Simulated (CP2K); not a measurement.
**PM3 run of BSiN2H5 (SMILES N[SiH]1BN1)**

What is the vertical electron affinity of BSiN2H5 at PM3? 

The calculation is run with CP2K 2026.2.

3 further runs of the same task are left out: 1 that didn't finish, 2 set aside as unsound or not needed.

**1. The molecule**

The species is BSiN2H5 (9 atoms), meant as a singlet with charge 0. As SMILES, `N[SiH]1BN1`. Geometry: relaxed at PBE0-D4/def2-TZVP. This is one conformer, not always the lowest.

Bond lengths: N1–Si2 1.702 Å, Si2–B3 1.914 Å, Si2–N4 1.755 Å, B3–N4 1.389 Å, N1–H5 1.006 Å, N1–H6 1.005 Å, Si2–H7 1.482 Å, B3–H8 1.190 Å, N4–H9 1.011 Å. Some angles: N1–Si2–B3 127.2°, N1–Si2–N4 121.8°, B3–Si2–N4 44.2°, Si2–B3–N4 61.8°, Si2–N4–B3 74.0°, N1–Si2–H7 105.5°, B3–Si2–H7 127.1°, N4–Si2–H7 113.4°, Si2–N1–H5 122.6°, Si2–N1–H6 123.2°.

**2. Energy and forces at PM3**

molecule.inp

```
&GLOBAL
    PROJECT molecule
    RUN_TYPE ENERGY_FORCE
    PRINT_LEVEL MEDIUM
&END GLOBAL

&FORCE_EVAL
    METHOD Quickstep
    &DFT
        &QS
            METHOD PM3
            EPS_DEFAULT 1.0E-10
            &SE
                &COULOMB
                    CUTOFF [angstrom] 50
                    RC_RANGE [angstrom] 0
                &END COULOMB
                &EXCHANGE
                    CUTOFF [angstrom] 50
                    RC_RANGE [angstrom] 0
                &END EXCHANGE
            &END SE
        &END QS
        &POISSON
            PERIODIC NONE
            POISSON_SOLVER ANALYTIC
        &END POISSON
        &SCF
            SCF_GUESS ATOMIC
            EPS_SCF 1.0E-07
            MAX_SCF 30
            &OT
                MINIMIZER DIIS
                PRECONDITIONER FULL_ALL
            &END OT
            &OUTER_SCF
                EPS_SCF 1.0E-07
                MAX_SCF 5
            &END OUTER_SCF
        &END SCF
        &PRINT
            &MOMENTS
                PERIODIC F
                REFERENCE COM
                MAX_MOMENT 1
            &END MOMENTS
            &MO_CUBES
                NLUMO 5
                NHOMO -1
                WRITE_CUBE F
            &END MO_CUBES
            &HIRSHFELD OFF
            &END HIRSHFELD
        &END PRINT
    &END DFT
    &SUBSYS
        &CELL
            ABC 19 21.2 18.9
            PERIODIC NONE
        &END CELL
        &COORD
            UNIT bohr
            N     -1.2052673     3.0010741     0.4123382
            Si     0.4892501     0.3316469     1.0024997
            B     -0.4420069    -3.0723167     0.2082478
            N      1.2292668    -1.8360579    -1.3953738
            H     -0.4181964     4.7305514     0.4023227
            H     -2.9513743     2.9806650    -0.3350484
            H      2.7234733     1.1733310     2.4664705
            H     -1.4008540    -5.1067959     0.2161847
            H      2.1429494    -2.2895922    -3.0101447
        &END COORD
        &TOPOLOGY
            &CENTER_COORDINATES
            &END CENTER_COORDINATES
        &END TOPOLOGY
    &END SUBSYS
    &PRINT
        &FORCES ON
        &END FORCES
    &END PRINT
&END FORCE_EVAL
```

Launch:

```
$ OMP_NUM_THREADS=1 cp2k.psmp -i molecule.inp > molecule.out 2>&1
```

Output:

```text
CP2K| version string:                                       CP2K version 2026.2
[...]
 GLOBAL| Method name                                                        CP2K
[...]
 GLOBAL| Run type                                                   ENERGY_FORCE
[...]
                             - Atoms:                                          9
[...]
                             - Spherical basis functions:                     21
[...]
 Number of electrons:                                                         22
[...]
     1 OT DIIS     0.15E+00    0.0     0.40566047       -15.4291030755 -1.54E+01
[...]
    16 OT DIIS     0.15E+00    0.0     0.00000009       -19.5599054373 -1.53E-12
  *** SCF run converged in    16 steps ***
  Core-core repulsion energy [eV]:                           1098.61471747984638
  Core Hamiltonian energy [eV]:                              -817.54525483684677
  Two-electron integral energy [eV]:                        -1626.64311538872767
  Electronic energy [eV]:                                   -1630.86681253121060
  Total energy [eV]:                                         -532.25209505136411
  Atomic reference energy [eV]:                               532.17401504715701
  Heat of formation [kcal/mol]:                                -1.80056781439311
[...]
 SE_DIPOLE| Moment [Debye]         -0.37544104      -1.48927100       1.21142818
 SE_DIPOLE| Derivative [a.u.]       0.00000000       0.00000000       0.00000000
 *** WARNING in qs_scf_post_se.F:140 :: Printing of MO cube files not ***
 *** implemented for Semi-Empirical method.                           ***
 ENERGY| Total FORCE_EVAL ( QS ) energy [hartree]            -19.559905437265876
 FORCES| Atomic forces [hartree/bohr]
 FORCES|   Atom     x               y               z               |f|
 FORCES|      1 -2.26409094E-02  2.33420125E-02 -9.46114696E-03   3.38669991E-02
 FORCES|      2  1.54934447E-02 -2.41282374E-02  5.94825526E-03   2.92848154E-02
 FORCES|      3  6.46626829E-03  3.59003517E-03 -7.29974174E-03   1.03916894E-02
 FORCES|      4  7.59880056E-03  7.72902923E-03 -1.26334117E-02   1.66458029E-02
 FORCES|      5 -5.04577316E-03 -7.90391671E-03 -2.51691169E-03   9.70909731E-03
 FORCES|      6  8.47415506E-03  3.23923454E-03  2.35038424E-03   9.37167277E-03
 FORCES|      7  3.80961073E-03 -3.51104159E-03  5.46825723E-03   7.53275408E-03
 FORCES|      8  3.44284040E-04  1.81585582E-03  1.32987728E-03   2.27693597E-03
 FORCES|      9 -1.44998808E-02 -4.17297150E-03  1.68144381E-02   2.25917145E-02
 FORCES| Sum    -1.38777878E-17  4.85722573E-16  1.42247325E-16
 FORCES| Total atomic force                                       5.06313453E-16
[...]
```

Wall time 2.2 s (1 thread of Intel Xeon Platinum 8259CL at 2.50GHz (Skylake/Cascade Lake), shared host); peak memory 0.19 GiB.

**3. The doublet anion at the same level**

calc.inp

```
&GLOBAL
    PROJECT calc
    RUN_TYPE ENERGY_FORCE
    PRINT_LEVEL MEDIUM
&END GLOBAL

&FORCE_EVAL
    METHOD QUICKSTEP
    &DFT
        CHARGE -1
        MULTIPLICITY 2
        SPIN_POLARIZED T
        &QS
            METHOD PM3
            EPS_DEFAULT 1.0E-10
            &SE
                &COULOMB
                    CUTOFF [angstrom] 50
                    RC_RANGE [angstrom] 0
                &END COULOMB
                &EXCHANGE
                    CUTOFF [angstrom] 50
                    RC_RANGE [angstrom] 0
                &END EXCHANGE
            &END SE
        &END QS
        &POISSON
            PERIODIC NONE
            POISSON_SOLVER ANALYTIC
        &END POISSON
        &SCF
            SCF_GUESS ATOMIC
            EPS_SCF 1.0E-07
            MAX_SCF 150
            &DIAGONALIZATION
                ALGORITHM STANDARD
            &END DIAGONALIZATION
            &MIXING
                METHOD DIRECT_P_MIXING
                ALPHA 0.4
            &END MIXING
        &END SCF
        &PRINT
            &MOMENTS
                PERIODIC F
                REFERENCE COM
                MAX_MOMENT 1
            &END MOMENTS
            &MO ON
                ENERGIES T
                OCCUPATION_NUMBERS T
                NDIGITS 6
                &EACH
                    QS_SCF 0
                &END EACH
                ADD_LAST NUMERIC
            &END MO
            &HIRSHFELD OFF
            &END HIRSHFELD
        &END PRINT
    &END DFT
    &SUBSYS
        &CELL
            ABC 19 21.2 18.9
            PERIODIC NONE
        &END CELL
        &COORD
            UNIT bohr
            N     -1.2052673     3.0010741     0.4123382
            Si     0.4892501     0.3316469     1.0024997
            B     -0.4420069    -3.0723167     0.2082478
            N      1.2292668    -1.8360579    -1.3953738
            H     -0.4181964     4.7305514     0.4023227
            H     -2.9513743     2.9806650    -0.3350484
            H      2.7234733     1.1733310     2.4664705
            H     -1.4008540    -5.1067959     0.2161847
            H      2.1429494    -2.2895922    -3.0101447
        &END COORD
        &TOPOLOGY
            &CENTER_COORDINATES
            &END CENTER_COORDINATES
        &END TOPOLOGY
    &END SUBSYS
    &PRINT
        &FORCES ON
        &END FORCES
    &END PRINT
&END FORCE_EVAL
```

Launch:

```
$ OMP_NUM_THREADS=1 cp2k.psmp -i calc.inp -o calc.out
```

Output:

```text
CP2K| version string:                                       CP2K version 2026.2
[...]
 GLOBAL| Method name                                                        CP2K
[...]
 GLOBAL| Run type                                                   ENERGY_FORCE
[...]
                             - Atoms:                                          9
[...]
                             - Spherical basis functions:                     21
[...]
 Number of electrons:                                                         12
[...]
     1 P_Mix/Diag. 0.40E+00    0.0     0.41764920       -14.6118266717 -1.46E+01
[...]
   134 DIIS/Diag.  0.67E-07    0.0     0.00000010       -19.5710952887 -7.46E-14
  *** SCF run converged in   134 steps ***
  Core-core repulsion energy [eV]:                           1098.61471747984638
  Core Hamiltonian energy [eV]:                              -834.43204405123379
  Two-electron integral energy [eV]:                        -1593.47851964389088
  Electronic energy [eV]:                                   -1631.17130387317934
  Total energy [eV]:                                         -532.55658639333285
  Atomic reference energy [eV]:                               532.17401504715701
  Heat of formation [kcal/mol]:                                -8.82230552659233
[...]
 SE_DIPOLE| Moment [Debye]         -1.27689616      -3.28736110       3.07922669
 SE_DIPOLE| Derivative [a.u.]       0.00000000       0.00000000       0.00000000
 ENERGY| Total FORCE_EVAL ( QS ) energy [hartree]            -19.571095288673451
 FORCES| Atomic forces [hartree/bohr]
 FORCES|   Atom     x               y               z               |f|
 FORCES|      1 -2.45087756E-02  3.69718900E-02 -1.09848109E-02   4.56975580E-02
 FORCES|      2  1.56070864E-02 -3.42155207E-02  1.24113758E-02   3.96020864E-02
 FORCES|      3  9.81530207E-03 -1.74969431E-02 -2.42904302E-02   3.15040977E-02
 FORCES|      4  5.44404431E-03  1.60965510E-02 -3.78427490E-03   1.74085413E-02
 FORCES|      5 -7.39893587E-03 -3.91952192E-03 -5.35315139E-03   9.93796428E-03
 FORCES|      6  8.45500877E-03  4.56072180E-03  1.31116146E-03   9.69569497E-03
 FORCES|      7  1.28997881E-02  1.97901896E-03  5.55751230E-03   1.41847450E-02
 FORCES|      8 -5.76220852E-03 -2.33749591E-03  6.83119439E-03   9.23754031E-03
 FORCES|      9 -1.45513096E-02 -1.63870017E-03  1.83014235E-02   2.34386017E-02
 FORCES| Sum     2.77555756E-16  4.71844785E-16 -9.71445147E-17
 FORCES| Total atomic force                                       5.55978197E-16
[...]
```

Wall time 1.9 s (1 thread of Intel Xeon Platinum 8259CL at 2.50GHz (Skylake/Cascade Lake), shared host); peak memory 0.19 GiB.

**4. Summary of results**

At PM3:

| quantity | value |
| --- | --- |
| singlet BSiN2H5: total energy | -19.55991 Eh |
| singlet BSiN2H5: dipole moment | 1.96 D |
| singlet BSiN2H5: heat of formation at this unrelaxed shape | -1.8 kcal/mol |
| singlet BSiN2H5: largest force on an atom | 1.742 eV/Å |
| doublet anion: total energy | -19.57110 Eh |
| doublet anion: HOMO energy (highest over α and β) | -0.58 eV |
| doublet anion: heat of formation at this unrelaxed shape | -8.8 kcal/mol |
| doublet anion: largest force on an atom | 2.350 eV/Å |
| vertical electron affinity (to the doublet anion) | 0.304 eV |

In words: At fixed nuclei the extra electron is bound by 0.30 eV (29.4 kJ/mol). The largest force (singlet BSiN2H5) is 1.74 eV/Å: the shape isn't a stationary point for this species at this level. A minimal valence basis can't be trusted even for the sign of an electron affinity.
